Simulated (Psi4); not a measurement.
# HfHCl3O (SMILES Cl[Hf](Cl)(Cl)O) at wB97M-V/def2-SVP (core potential)

What is the vertical ionisation energy of HfHCl3O at wB97M-V/def2-SVP (core potential)? 

Program for the calculation: Psi4 1.11.

1 further run of the same task is left out (set aside as unsound or not needed).

## (1) Starting point

The species is HfHCl3O (6 atoms), meant as a singlet with charge 0. SMILES: `Cl[Hf](Cl)(Cl)O`. The coordinates come from a PBE0-D4/def2-TZVP relaxation.

Bond lengths: Cl1–Hf2 2.337 Å, Hf2–Cl3 2.337 Å, Hf2–Cl4 2.337 Å, Hf2–O5 1.881 Å, O5–H6 0.953 Å. Angles: Cl1–Hf2–Cl3 109.7°, Cl1–Hf2–Cl4 109.7°, Cl1–Hf2–O5 109.2°, Cl3–Hf2–Cl4 109.7°, Cl3–Hf2–O5 109.2°, Cl4–Hf2–O5 109.2°, Hf2–O5–H6 179.9°.

## (2) The energy at wB97M-V/def2-SVP (core potential)

cl3hhfo.dat

```
memory 2200 MB

molecule {
  0 1
  Cl
  Hf 1 R2
  Cl 2 R3 1 A3
  Cl 2 R4 3 A4 1 D4
  O 2 R5 3 A5 4 D5
  H 5 R6 1 A6 2 D6

  R2 = 2.336828
  R3 = 2.336802
  A3 = 109.73163
  R4 = 2.33681
  A4 = 109.72529
  D4 = -120.63448
  R5 = 1.881468
  A5 = 109.21241
  D5 = -119.68612
  R6 = 0.95258
  A6 = 140.16196
  D6 = -179.98239
  symmetry c1
  no_reorient
  no_com
}

set {
  basis def2-SVP
  puream true
  e_convergence 1e-09
  d_convergence 1e-08
  scf_type pk
  dft_radial_points 99
  dft_spherical_points 590
}

E = energy("wb97m-v")
print_variables()
```

Run with:

```bash
psi4 -n 1 cl3hhfo.dat cl3hhfo.out
```

cl3hhfo.out:

```text
[...]
    !!!  WARNING: ECP capability is in beta. Please check occupations closely.  !!!
[...]
  Running in c1 symmetry.
[...]
  Nuclear repulsion =  361.304223892507252
[...]
  Multiplicity = 1
[...]
  Nalpha       = 36
  Nbeta        = 36
[...]
    Number of basis functions: 105
[...]
   @RKS iter   1: -1503.87004612044007   -6.37514e-01   6.87793e-03 DIIS/ADIIS
[...]
   @RKS iter  12: -1504.11029392223804   -1.40972e-11   8.27045e-09 DIIS
[...]
    Orbital Energies [Eh]
    ---------------------
    Doubly Occupied:
       1A   -101.840878     2A   -101.840851     3A   -101.840839
       4A    -19.381330     5A     -9.642468     6A     -9.642454
       7A     -9.642445     8A     -7.349725     9A     -7.349708
      10A     -7.349698    11A     -7.347540    12A     -7.347526
      13A     -7.347506    14A     -7.347312    15A     -7.347301
      16A     -7.347293    17A     -2.672040    18A     -1.516662
      19A     -1.505509    20A     -1.505508    21A     -1.114122
      22A     -0.934654    23A     -0.923812    24A     -0.923804
      25A     -0.655665    26A     -0.500350    27A     -0.500348
      28A     -0.493841    29A     -0.472409    30A     -0.472405
      31A     -0.450079    32A     -0.450077    33A     -0.446322
      34A     -0.427194    35A     -0.427189    36A     -0.420201
[...]
  @RKS Final Energy: -1504.11029392223804
   => Energetics <=
    Nuclear Repulsion Energy =            361.3042238925072525
    One-Electron Energy =               -2810.1653750696932548
    Two-Electron Energy =                1020.1023936440649322
    DFT Exchange-Correlation Energy =     -75.6407222612767782
    Empirical Dispersion Energy =           0.0000000000000000
    VV10 Nonlocal Energy =                  0.2891858721598916
    Total Energy =                      -1504.1102939222380428
[...]
 Multipole Moments:
 ------------------------------------------------------------------------------------
     Multipole            Electronic (a.u.)      Nuclear  (a.u.)        Total (a.u.)
 ------------------------------------------------------------------------------------
 L = 1.  Multiply by 2.5417464519 to convert [e a0] to [Debye]
 Dipole X            :        -16.4067069           15.4255060           -0.9812009
 Dipole Y            :          9.3516792           -8.7926107            0.5590686
 Dipole Z            :          6.5814795           -6.1888213            0.3926581
 Magnitude           :                                                    1.1956142
[...]
```

It took 60 s on 1 thread of Intel Xeon 6975P-C (Granite Rapids), shared host; peak memory 1.1 GiB.

## (3) The doublet cation, same level

run.py

```python
import numpy as np
from ase.calculators.psi4 import Psi4
from ase import Atoms

a = Atoms(['Cl', 'Hf', 'Cl', 'Cl', 'O', 'H'], positions=[
    [0.876760, -0.101050, -2.336560],
    [-0.022850, -0.350510, -0.194310],
    [-2.262380, -0.999350, -0.349730],
    [1.185990, -1.965090, 0.985740],
    [0.084060, 1.291990, 0.717110],
    [0.138420, 2.124020, 1.177740],
])
calc = Psi4(atoms=a, method='wb97m-v', basis='def2-SVP', memory='2200MB', num_threads=1, charge=1, multiplicity=2, label='calc', reference='uks')
calc.psi4.set_options({'puream': True, 'e_convergence': 1e-09, 'd_convergence': 1e-08, 'scf_type': 'pk', 'dft_radial_points': 99, 'dft_spherical_points': 590, 'maxiter': 100})
a.calc = calc

print(f'energy: {a.get_potential_energy():.6f} eV')
```

Run with:

```bash
python run.py
```

calc.dat:

```text
[...]
    !!!  WARNING: ECP capability is in beta. Please check occupations closely.  !!!
[...]
  Running in c1 symmetry.
[...]
  Nuclear repulsion =  361.304236897644159
[...]
  Multiplicity = 2
[...]
  Nalpha       = 36
  Nbeta        = 35
[...]
    Number of basis functions: 105
[...]
   @UKS iter   1: -1503.45470450420703   -1.48491e-01   6.43700e-03 ADIIS/DIIS
[...]
   @UKS iter  30: -1503.67985932668194   -1.50067e-11   8.50961e-09 DIIS
[...]
   @S^2 Observed:                7.664957522E-01
[...]
    Orbital Energies [Eh]
    ---------------------
    Alpha Occupied:
       1A   -102.080359     2A   -102.080335     3A   -102.080267
       4A    -19.554710     5A     -9.880414     6A     -9.880399
       7A     -9.880328     8A     -7.592319     9A     -7.592298
      10A     -7.592222    11A     -7.585771    12A     -7.585754
      13A     -7.585688    14A     -7.582978    15A     -7.582966
      16A     -7.582894    17A     -2.868486    18A     -1.710699
      19A     -1.703664    20A     -1.703659    21A     -1.282530
      22A     -1.163712    23A     -1.153383    24A     -1.153332
      25A     -0.826119    26A     -0.709129    27A     -0.695287
      28A     -0.695261    29A     -0.688679    30A     -0.688648
      31A     -0.663359    32A     -0.663350    33A     -0.660634
      34A     -0.656370    35A     -0.635586    36A     -0.635558
[...]
  @UKS Final Energy: -1503.67985932668194
   => Energetics <=
    Nuclear Repulsion Energy =            361.3042368976441594
    One-Electron Energy =               -2794.5399409397873569
    Two-Electron Energy =                1004.7128180305030583
    DFT Exchange-Correlation Energy =     -75.4436741105548521
    Empirical Dispersion Energy =           0.0000000000000000
    VV10 Nonlocal Energy =                  0.2867007955127941
    Total Energy =                      -1503.6798593266819353
[...]
 Multipole Moments:
 ------------------------------------------------------------------------------------
     Multipole            Electronic (a.u.)      Nuclear  (a.u.)        Total (a.u.)
 ------------------------------------------------------------------------------------
 L = 1.  Multiply by 2.5417464519 to convert [e a0] to [Debye]
 Dipole X            :          1.0977654           -1.0679408            0.0298246
 Dipole Y            :         16.8727372          -16.4137509            0.4589862
 Dipole Z            :          9.3657156           -9.1107516            0.2549640
 Magnitude           :                                                    0.5258940
[...]
```

Standard output:

```text
energy: -40917.213109 eV
```

Wall time 2.6 min (1 thread of Intel Xeon 6975P-C (Granite Rapids), shared host); peak memory 1.1 GiB.

## (4) Results

At wB97M-V/def2-SVP (core potential):

| quantity | value |
| --- | --- |
| singlet HfHCl3O: total energy | -1504.11029 Eh |
| singlet HfHCl3O: dipole moment | 3.04 D |
| singlet HfHCl3O: HOMO energy | -11.43 eV |
| singlet HfHCl3O: LUMO energy | 0.80 eV |
| singlet HfHCl3O: HOMO–LUMO gap | 12.24 eV |
| doublet cation: total energy | -1503.67986 Eh |
| doublet cation: HOMO energy (highest over α and β) | -16.66 eV |
| doublet cation: LUMO energy (lowest over α and β) | -11.99 eV |
| doublet cation: ⟨S²⟩ | 0.766 |
| vertical ionisation energy (to the doublet cation) | 11.713 eV |

What this shows: Removing an electron at fixed nuclei costs 11.71 eV (1130 kJ/mol). The negative HOMO energy of the first species, 11.43 eV, lies 0.28 eV below that difference.
